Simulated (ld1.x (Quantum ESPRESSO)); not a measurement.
# Tc: generating and testing a PAW potential

Task: generate the file, and judge it by its errors in other configurations, its logarithmic derivatives, its ghosts and its cutoff.

The numbers are computed with ld1.x (Quantum ESPRESSO) 7.5 (PBE, scalar-relativistic, spin-unpolarised reference atom).

### 1 Starting point

The settings as typed:

```
element                 : technetium (Tc, Z = 43)
type                    : PAW
frozen core             : [Ar] 3d10
valence charge          : 15
reference configuration : 4s2 4p6 4d5 5s2 5p0
partial waves           : 4s (bound): rcut 1.40, rcutus 1.55 bohr; 5s (bound): rcut 1.40, rcutus 1.55 bohr; 4p (bound): rcut 1.75, rcutus 2.00 bohr; 5p (bound, empty): rcut 1.75, rcutus 2.00 bohr; 4d (bound): rcut 1.40, rcutus 1.60 bohr; 4d channel at 3.55 Ry: rcut 1.40, rcutus 1.60 bohr
local potential         : all-electron potential smoothed inside 1.75 bohr (lloc = -1)
core correction         : Bessel-smoothed model core inside 1.60 bohr
augmentation charge     : PSQ, inside the norm-conserving radii
```

The outer shells as boxes (Hund's rule for the drawing; the calculation is spin-unpolarised):

```
[Ar] core
3d [↑↓][↑↓][↑↓][↑↓][↑↓]
4s [↑↓]
4p [↑↓][↑↓][↑↓]
4d [↑ ][↑ ][↑ ][↑ ][↑ ]
5s [↑↓]
5p [  ][  ][  ]
```

The nodes and maxima of the atom's own shells, from an earlier all-electron run, set the scale for the radii.

All-electron outer shells of the reference configuration (PBE, scalar-relativistic, ld1.x):

```tsv
shell	level (eV)	outermost node (bohr)	outermost maximum (bohr)
3p	-415.98	0.16	0.36
3d	-249.88	–	0.31
4s	-73.38	0.50	0.95
4p	-45.34	0.51	1.03
4d	-6.66	0.50	1.27
5s	-5.04	1.28	2.72
5p	-1.40	1.45	3.67
```

### 2 Generating the potential

Input file Tc.in:

```
 &input
   title='Tc', zed=43., rel=1, dft='PBE', iswitch=3,
   config='[Kr] 4d5 5s2 5p0',
   nld=3, rlderiv=2.20, eminld=-7.0, emaxld=5.0, deld=0.02
 /
 &inputp
   pseudotype=3, lpaw=.true., tm=.true., lloc=-1, rcloc=1.75,
   nlcc=.true., new_core_ps=.true., rcore=1.60,
   which_augfun='PSQ', rmatch_augfun_nc=.true.,
   file_pseudopw='Tc.UPF', file_wfcaegen='ae.wfc', file_wfcncgen='nc.wfc', file_beta='beta', file_chi='chi', file_wfcusgen='us.wfc'
 /
6
4S  1  0   2.00   0.00  1.40  1.55  0.0
5S  2  0   2.00   0.00  1.40  1.55  0.0
4P  2  1   6.00   0.00  1.75  2.00  0.0
5P  3  1   0.00   0.00  1.75  2.00  0.0
4D  3  2   5.00   0.00  1.40  1.60  0.0
4D  3  2   0.00   3.55  1.40  1.60  0.0
 &test
   configts(1)='4s2 4p6 4d5 5s2 5p0'
 /
```

On the command line:

```sh
$ ld1.x < Tc.in > Tc.out
```

What the program wrote to Tc.out (without the banner and most projector matrices):

```text
     Program LD1 v.7.5
     --------------------------- All-electron run ----------------------------

     Tc
     scalar relativistic calculation

     atomic number is 43.00
     dft =PBE   lsd =0 sic =0 latt =0  beta=0.20 tr2=1.0E-14
     Exchange-correlation= PBE
                           (   1   4   3   4   0   0   0)
     mesh =1231 r(mesh) = 100.86670 a.u. xmin = -7.00 dx = 0.01250
     1 Ry =  13.60569312 eV, c = 137.03599908

     n l     nl                  e(Ry)          e(Ha)          e(eV)
     1 0     1S 1( 2.00)     -1533.8247      -766.9124    -20868.7484
     2 0     2S 1( 2.00)      -218.8342      -109.4171     -2977.3903
     2 1     2P 1( 6.00)      -195.8504       -97.9252     -2664.6804
     3 0     3S 1( 2.00)       -38.1192       -19.0596      -518.6378
     3 1     3P 1( 6.00)       -30.5742       -15.2871      -415.9830
     4 0     4S 1( 2.00)        -5.3933        -2.6966       -73.3789
     4 1     4P 1( 6.00)        -3.3326        -1.6663       -45.3425
     3 2     3D 1(10.00)       -18.3662        -9.1831      -249.8853
     4 2     4D 1( 5.00)        -0.4896        -0.2448        -6.6620
     5 0     5S 1( 2.00)        -0.3706        -0.1853        -5.0429
     5 1     5P 1( 0.00)        -0.1029        -0.0514        -1.3994

     final scf error:  3.4E-15 reached in  30 iterations

     Etot =   -8571.189731 Ry,   -4285.594865 Ha, -116616.977176 eV

     Ekin =    8850.475970 Ry,    4425.237985 Ha,  120416.860039 eV
     Encl =  -20656.530526 Ry,  -10328.265263 Ha, -281046.415320 eV
     Eh   =    3491.280887 Ry,    1745.640443 Ha,   47501.296354 eV
     Exc  =    -256.416062 Ry,    -128.208031 Ha,   -3488.718250 eV

     normalization and overlap integrals

     s(1S/1S) =  1.000000  <r> =   0.0343  <r2> =    0.0016  r(max) =   0.0224
     s(2S/2S) =  1.000000  <r> =   0.1496  <r2> =    0.0264  r(max) =   0.1257
     s(2P/2P) =  1.000000  <r> =   0.1304  <r2> =    0.0208  r(max) =   0.1004
     s(3S/3S) =  1.000000  <r> =   0.4154  <r2> =    0.1976  r(max) =   0.3730
     s(3P/3P) =  1.000000  <r> =   0.4163  <r2> =    0.2016  r(max) =   0.3638
     s(4S/4S) =  1.000000  <r> =   1.0575  <r2> =    1.2673  r(max) =   0.9525
     s(4P/4P) =  1.000000  <r> =   1.1723  <r2> =    1.5755  r(max) =   1.0266
     s(3D/3D) =  1.000000  <r> =   0.3990  <r2> =    0.1910  r(max) =   0.3131
     s(4D/4D) =  1.000000  <r> =   1.7230  <r2> =    3.6611  r(max) =   1.2697
     s(5S/5S) =  1.000000  <r> =   3.3005  <r2> =   12.5253  r(max) =   2.7218
     s(5P/5P) =  1.000000  <r> =   4.7768  <r2> =   26.9781  r(max) =   3.6741

     ------------------------ End of All-electron run ------------------------

     --------------------- Generating PAW atomic setup --------------------

      Generating local potential from pseudized AE potential:
      Matching radius rcloc =   1.7500

      Local pseudo, rcloc= 1.757 Estimated cut-off energy=     8.14 Ry

      Computing core charge for nlcc:

       r > 1.61 : true rho core
      Core charge pseudized with two Bessel functions
      Integrated core pseudo-charge :   0.11
      Wfc-us  4S rcutus= 1.551  Estimated cut-off energy=    22.28 Ry
      Wfc-us  5S rcutus= 1.551  Estimated cut-off energy=    43.54 Ry
      Wfc-us  4P rcutus= 1.991  Estimated cut-off energy=    21.76 Ry
      Wfc-us  5P rcutus= 1.991  Estimated cut-off energy=    40.65 Ry
      Wfc-us  4D rcutus= 1.590  Estimated cut-off energy=    44.90 Ry
      Wfc-us  4D rcutus= 1.590  Estimated cut-off energy=    70.82 Ry

     Required augmentation: PSQ   radius:    2.000000

     Q pseudized with Bessel functions
     Expected ecutrho=     219.7378 due to l1=  2   l2=  2

     Estimated PAW energy = -395.479463 Ryd

     The PAW screened D coefficients
     7.58618     2.64854     0.00000     0.00000     0.00000     0.00000
     2.64854     0.87870     0.00000     0.00000     0.00000     0.00000
     0.00000     0.00000    -0.97062     0.62136     0.00000     0.00000
     0.00000     0.00000     0.62136     0.15058     0.00000     0.00000
     0.00000     0.00000     0.00000     0.00000    -0.46458    -0.42439
     0.00000     0.00000     0.00000     0.00000    -0.42439    -0.55810

     The PAW descreened D coefficients (US)
    -1.05666    -0.65218     0.00000     0.00000     0.00000     0.00000
    -0.65218    -0.33675     0.00000     0.00000     0.00000     0.00000
     0.00000     0.00000     1.16496    -0.58093     0.00000     0.00000
     0.00000     0.00000    -0.58093    -1.39900     0.00000     0.00000
     0.00000     0.00000     0.00000     0.00000    -0.03609    -0.16128
     0.00000     0.00000     0.00000     0.00000    -0.16128    -0.56143

     ------------------- End of pseudopotential generation -------------------

     [... the all-electron block is printed once more ...]


     Computing logarithmic derivative in   2.18708
     Computing logarithmic derivative in   2.18708
     Computing the partial wave expansion
     R is outside the sphere for l=    0 j= 0.00
     R is outside the sphere for l=    0 j= 0.00
     R is outside the sphere for l=    1 j= 0.00
     R is outside the sphere for l=    1 j= 0.00
     R is outside the sphere for l=    2 j= 0.00
     R is outside the sphere for l=    2 j= 0.00

     ---------------------- Testing the pseudopotential ----------------------

     Tc
     scalar relativistic calculation

     atomic number is 43.00   valence charge is 15.00
     dft = SLA  PW   PBX  PBC   lsd =0 sic =0 latt =0  beta=0.20 tr2=1.0E-14
     mesh =1231 r(mesh) = 100.86670 xmin = -7.00 dx = 0.01250

     n l     nl             e AE (Ry)        e PS (Ry)    De AE-PS (Ry)
     1 0     4S   1( 2.00)       -5.39325       -5.39312       -0.00013
     2 1     4P   1( 6.00)       -3.33261       -3.33251       -0.00011
     3 2     4D   1( 5.00)       -0.48964       -0.48960       -0.00005
     2 0     5S   1( 2.00)       -0.37064       -0.37063       -0.00001
     3 1     5P   1( 0.00)       -0.10285       -0.10284       -0.00001

     eps = 2.1E-15  iter = 26

     Etot =   -8571.189731 Ry,   -4285.594865 Ha, -116616.977176 eV
     Etotps =  -395.479458 Ry,    -197.739729 Ha,   -5380.772139 eV

     Ekin =     224.479357 Ry,     112.239678 Ha,    3054.197237 eV
     Encl =    -496.321352 Ry,    -248.160676 Ha,   -6752.796011 eV
     Ehrt =     132.778838 Ry,      66.389419 Ha,    1806.548117 eV
     Ecxc =    -256.416299 Ry,    -128.208150 Ha,   -3488.721482 eV
     (Ecc =      -0.053407 Ry,      -0.026703 Ha,      -0.726637 eV)

     ---------------------- End of pseudopotential test ----------------------
```

It took 5 s on 1 thread, shared host. (Generation and the later configuration tests together.)

Partial waves on a coarse radial grid (AE all-electron, PS pseudo):

```tsv
r (bohr)	4s AE	4s PS	4d AE	4d PS
0.100	0.3985	0.2988	-0.1490	0.0022
0.200	-0.1940	0.5816	-0.3558	0.0168
0.300	-0.6122	0.8340	-0.3642	0.0537
0.400	-0.4335	1.0439	-0.2182	0.1178
0.500	0.0190	1.2029	-0.0080	0.2083
0.600	0.4776	1.3065	0.2062	0.3188
0.700	0.8238	1.3546	0.3944	0.4385
0.800	1.0338	1.3511	0.5456	0.5551
0.900	1.1241	1.3033	0.6578	0.6569
1.000	1.1249	1.2208	0.7343	0.7351
1.100	1.0661	1.1144	0.7804	0.7857
1.200	0.9732	0.9951	0.8022	0.8095
1.300	0.8645	0.8725	0.8055	0.8112
1.400	0.7524	0.7542	0.7950	0.7976
1.500	0.6448	0.6448	0.7748	0.7752
1.600	0.5459	0.5459	0.7480	0.7480
1.700	0.4578	0.4578	0.7169	0.7169
1.800	0.3809	0.3809	0.6833	0.6833
1.900	0.3151	0.3151	0.6485	0.6485
2.000	0.2593	0.2593	0.6134	0.6134
2.100	0.2125	0.2125	0.5788	0.5788
2.200	0.1735	0.1735	0.5450	0.5450
2.300	0.1413	0.1413	0.5123	0.5123
2.400	0.1147	0.1147	0.4810	0.4810
2.500	0.0930	0.0930	0.4511	0.4511
2.600	0.0752	0.0752	0.4227	0.4227
```

### 3 Configuration tests

Input file Tc.test.in:

```
 &input
   title='Tc', zed=43., rel=1, dft='PBE', iswitch=2,
   config='[Kr] 4d5 5s2 5p0'
 /
 &test
   file_pseudo='Tc.UPF', nconf=8,
   configts(1)='4s2 4p6 4d5 5s2 5p0',
   configts(2)='4s2 4p6 4d5 5s1 5p0',
   configts(3)='4s2 4p6 4d5 5s0 5p0',
   configts(4)='4s2 4p6 4d4 5s0 5p0',
   configts(5)='4s2 4p6 4d4 5s2 5p1',
   configts(6)='4s2 4p6 4d5 5s0 5p1',
   configts(7)='4s2 4p6 4d5 5s0 5p2',
   configts(8)='4s2 4p6 4d5.5 5s1.5 5p0'
 /
```

On the command line:

```sh
$ ld1.x < Tc.test.in > Tc.test.out
```

Tc.test.out, the pseudopotential blocks:

```text
     ---------------------- Testing the pseudopotential ----------------------

     Tc
     scalar relativistic calculation

     atomic number is 43.00   valence charge is 15.00
     dft =SLA  PW   PBX  PBC   lsd =0 sic =0 latt =0  beta=0.20 tr2=1.0E-14
     mesh =1231 r(mesh) = 100.86670 xmin = -7.00 dx = 0.01250

     n l     nl             e AE (Ry)        e PS (Ry)    De AE-PS (Ry)
     1 0     4S   1( 2.00)       -5.39325       -5.39312       -0.00013
     2 1     4P   1( 6.00)       -3.33261       -3.33251       -0.00011
     3 2     4D   1( 5.00)       -0.48964       -0.48960       -0.00005
     2 0     5S   1( 2.00)       -0.37064       -0.37063       -0.00001
     3 1     5P   1( 0.00)       -0.10285       -0.10284       -0.00001

     eps = 2.1E-15  iter = 26

     Etot =   -8571.189731 Ry,   -4285.594865 Ha, -116616.977176 eV
     Etotps =  -395.479458 Ry,    -197.739729 Ha,   -5380.772139 eV

     Ekin =     224.479356 Ry,     112.239678 Ha,    3054.197237 eV
     Encl =    -496.321352 Ry,    -248.160676 Ha,   -6752.796011 eV
     Ehrt =     132.778838 Ry,      66.389419 Ha,    1806.548117 eV
     Ecxc =    -256.416299 Ry,    -128.208150 Ha,   -3488.721482 eV
     (Ecc =      -0.053407 Ry,      -0.026703 Ha,      -0.726637 eV)

     ---------------------- End of pseudopotential test ----------------------

     ---------------------- Testing the pseudopotential ----------------------

     Tc
     scalar relativistic calculation

     atomic number is 43.00   valence charge is 15.00
     dft =SLA  PW   PBX  PBC   lsd =0 sic =0 latt =0  beta=0.20 tr2=1.0E-14
     mesh =1231 r(mesh) = 100.86670 xmin = -7.00 dx = 0.01250

     n l     nl             e AE (Ry)        e PS (Ry)    De AE-PS (Ry)
     1 0     4S   1( 2.00)       -5.94928       -5.94713       -0.00215
     2 1     4P   1( 6.00)       -3.88973       -3.88784       -0.00189
     3 2     4D   1( 5.00)       -1.03602       -1.03535       -0.00067
     2 0     5S   1( 1.00)       -0.83742       -0.83751        0.00010
     3 1     5P   1( 0.00)       -0.50476       -0.50479        0.00003

     eps = 1.0E-14  iter = 35

     Etot =   -8570.590496 Ry,   -4285.295248 Ha, -116608.824173 eV
     Etotps =  -394.880066 Ry,    -197.440033 Ha,   -5372.617003 eV
     dEtot_ae =       0.599235 Ry
     dEtot_ps =       0.599391 Ry,   Delta E=      -0.000157 Ry

     Ekin =     224.427652 Ry,     112.213826 Ha,    3053.493759 eV
     Encl =    -488.034482 Ry,    -244.017241 Ha,   -6640.047398 eV
     Ehrt =     124.804330 Ry,      62.402165 Ha,    1698.049419 eV
     Ecxc =    -256.077566 Ry,    -128.038783 Ha,   -3484.112784 eV
     (Ecc =      -0.053407 Ry,      -0.026703 Ha,      -0.726637 eV)

     ---------------------- End of pseudopotential test ----------------------

     ---------------------- Testing the pseudopotential ----------------------

     Tc
     scalar relativistic calculation

     atomic number is 43.00   valence charge is 15.00
     dft =SLA  PW   PBX  PBC   lsd =0 sic =0 latt =0  beta=0.20 tr2=1.0E-14
     mesh =1231 r(mesh) = 100.86670 xmin = -7.00 dx = 0.01250

     n l     nl             e AE (Ry)        e PS (Ry)    De AE-PS (Ry)
     1 0     4S   1( 2.00)       -6.58649       -6.58252       -0.00396
     2 1     4P   1( 6.00)       -4.52668       -4.52318       -0.00350
     3 2     4D   1( 5.00)       -1.65381       -1.65243       -0.00138
     2 0     5S   1( 0.00)       -1.35329       -1.35336        0.00006
     3 1     5P   1( 0.00)       -0.96265       -0.96310        0.00045

     eps = 8.8E-15  iter = 71

     Etot =   -8569.498933 Ry,   -4284.749466 Ha, -116593.972699 eV
     Etotps =  -393.788240 Ry,    -196.894120 Ha,   -5357.761953 eV
     dEtot_ae =       1.690798 Ry
     dEtot_ps =       1.691218 Ry,   Delta E=      -0.000420 Ry

     Ekin =     223.697621 Ry,     111.848810 Ha,    3043.561179 eV
     Encl =    -478.051226 Ry,    -239.025613 Ha,   -6504.218280 eV
     Ehrt =     116.271151 Ry,      58.135576 Ha,    1581.949602 eV
     Ecxc =    -255.705786 Ry,    -127.852893 Ha,   -3479.054454 eV
     (Ecc =      -0.053407 Ry,      -0.026703 Ha,      -0.726637 eV)

     ---------------------- End of pseudopotential test ----------------------

     ---------------------- Testing the pseudopotential ----------------------

     Tc
     scalar relativistic calculation

     atomic number is 43.00   valence charge is 15.00
     dft =SLA  PW   PBX  PBC   lsd =0 sic =0 latt =0  beta=0.20 tr2=1.0E-14
     mesh =1231 r(mesh) = 100.86670 xmin = -7.00 dx = 0.01250

     n l     nl             e AE (Ry)        e PS (Ry)    De AE-PS (Ry)
     1 0     4S   1( 2.00)       -7.61964       -7.64351        0.02387  !
     2 1     4P   1( 6.00)       -5.54023       -5.56076        0.02053  !
     3 2     4D   1( 4.00)       -2.58376       -2.59489        0.01113  !
     2 0     5S   1( 0.00)       -2.04005       -2.04054        0.00049
     3 1     5P   1( 0.00)       -1.57145       -1.58293        0.01147  !

     eps = 8.9E-15  iter = 69

     Etot =   -8567.389098 Ry,   -4283.694549 Ha, -116565.266936 eV
     Etotps =  -391.674744 Ry,    -195.837372 Ha,   -5329.006369 eV
     dEtot_ae =       3.800633 Ry
     dEtot_ps =       3.804714 Ry,   Delta E=      -0.004081 Ry

     Ekin =     215.795308 Ry,     107.897654 Ha,    2936.044741 eV
     Encl =    -456.312175 Ry,    -228.156087 Ha,   -6208.443420 eV
     Ehrt =     103.414260 Ry,      51.707130 Ha,    1407.022686 eV
     Ecxc =    -254.572137 Ry,    -127.286069 Ha,   -3463.630376 eV
     (Ecc =      -0.053407 Ry,      -0.026703 Ha,      -0.726637 eV)

     ---------------------- End of pseudopotential test ----------------------
```

4 tests gave no usable energy difference (4s2 4p6 4d4 5s2 5p1; 4s2 4p6 4d5 5s0 5p1; 4s2 4p6 4d5 5s0 5p2; 4s2 4p6 4d5.5 5s1.5 5p0); the test run stopped with "negative rho".

The tests as a table, with energies relative to 4s2 4p6 4d5 5s2 5p0. The frozen-core shift comes from a second all-electron run, not shown, with the core orbitals held at their reference shape; it is that run's ΔE less the relaxed one.

| valence configuration | charge | ΔE all-electron (eV) | error AE − PS (meV) | frozen-core shift (meV) |
| --- | --- | --- | --- | --- |
| 4s2 4p6 4d5 5s1 5p0 | +1 | 8.153 | -2.1 | +1.4 |
| 4s2 4p6 4d5 5s0 5p0 | +2 | 23.004 | -5.7 | +3.4 |
| 4s2 4p6 4d4 5s0 5p0 | +3 | 51.710 | -56 | +2.4 |

### 4 Does it scatter like the atom?

Taken from the files of the generation run. The phase is arctan(r·u′/u) with u = r·R, unwrapped, with energies in Ry. A pole is an energy at which the radial function vanishes at the test radius. The pseudo phase is shifted by a multiple of π to meet the all-electron one at the reference energy. Levels narrower than the energy grid can be missing from the poles. Left out: s, p, where the overlap operator is not positive , so their phases aren't trusted. The last column is the largest difference on the grid between −1 and +1 Ry.

| channel | radius (bohr) | reference (Ry) | poles AE | poles PS | window around the reference with phases within 0.05 rad (Ry) | largest difference near zero (rad) |
| --- | --- | --- | --- | --- | --- | --- |
| d | 2.19 | -0.49 | 0.43 | 0.43 | the whole range | 0.000 |

Phases (rad) along the scan:

```tsv
E (Ry)	d AE	d PS
-7.00	1.393	1.393
-6.48	1.385	1.385
-5.96	1.377	1.377
-5.44	1.366	1.366
-4.92	1.354	1.354
-4.40	1.339	1.339
-3.88	1.321	1.321
-3.36	1.296	1.296
-2.84	1.262	1.262
-2.32	1.209	1.209
-1.80	1.113	1.113
-1.28	0.874	0.874
-0.76	-0.148	-0.148
-0.24	-1.264	-1.263
0.28	-1.531	-1.531
0.80	-1.646	-1.646
1.32	-1.723	-1.723
1.84	-1.792	-1.792
2.36	-1.872	-1.872
2.88	-1.982	-1.982
3.40	-2.168	-2.168
3.92	-2.554	-2.554
4.44	-3.310	-3.311
4.96	-3.968	-3.968
```

### 5 Cutoff and ghost test in a Bessel basis

A separate test, outside the generator: the pseudo-atom's Hamiltonian at the reference potential is diagonalised in spherical Bessel functions j_l(qr) that vanish at 20 bohr, with q² up to the cutoff.

No cutoffs are read. The overlap operator is not positive in s, p (lowest eigenvalue -18.699), so the test is not defined there. The ghost test is not conclusive.

### 6 Outcome

| quantity | value |
| --- | --- |
| cutoffs | not determined |
| bound ghosts | not determined |
| largest test error (AE − PS) | -56 meV, for 4s2 4p6 4d4 5s0 5p0 (4 tests unsolved) |
| largest phase difference near zero energy, channels read | 0.000 rad |
| lowest eigenvalue of the overlap (Bessel basis) | -18.699 (s) |
| density cutoff estimated by the generator | 220 Ry |

In words: The overlap operator is not positive definite in s, p, so a plane-wave run would break down once the basis is large enough. The worst unpolarised test, 4s2 4p6 4d4 5s0 5p0, is off by 56 meV on 51.7 eV; by total energies transferability rates as fair where solved. That test lies far up in energy; among those under 40 eV, nearer to bonding, the largest error is 5.7 meV. The test run broke off, so later configurations gave nothing; the verdict rests on few tests. No cutoffs are read. Ghosts could not be judged. Near zero energy the phases of the channels with partial waves that could be evaluated agree within 0.001 rad. These are tests on the free atom; a crystal test is still owed.
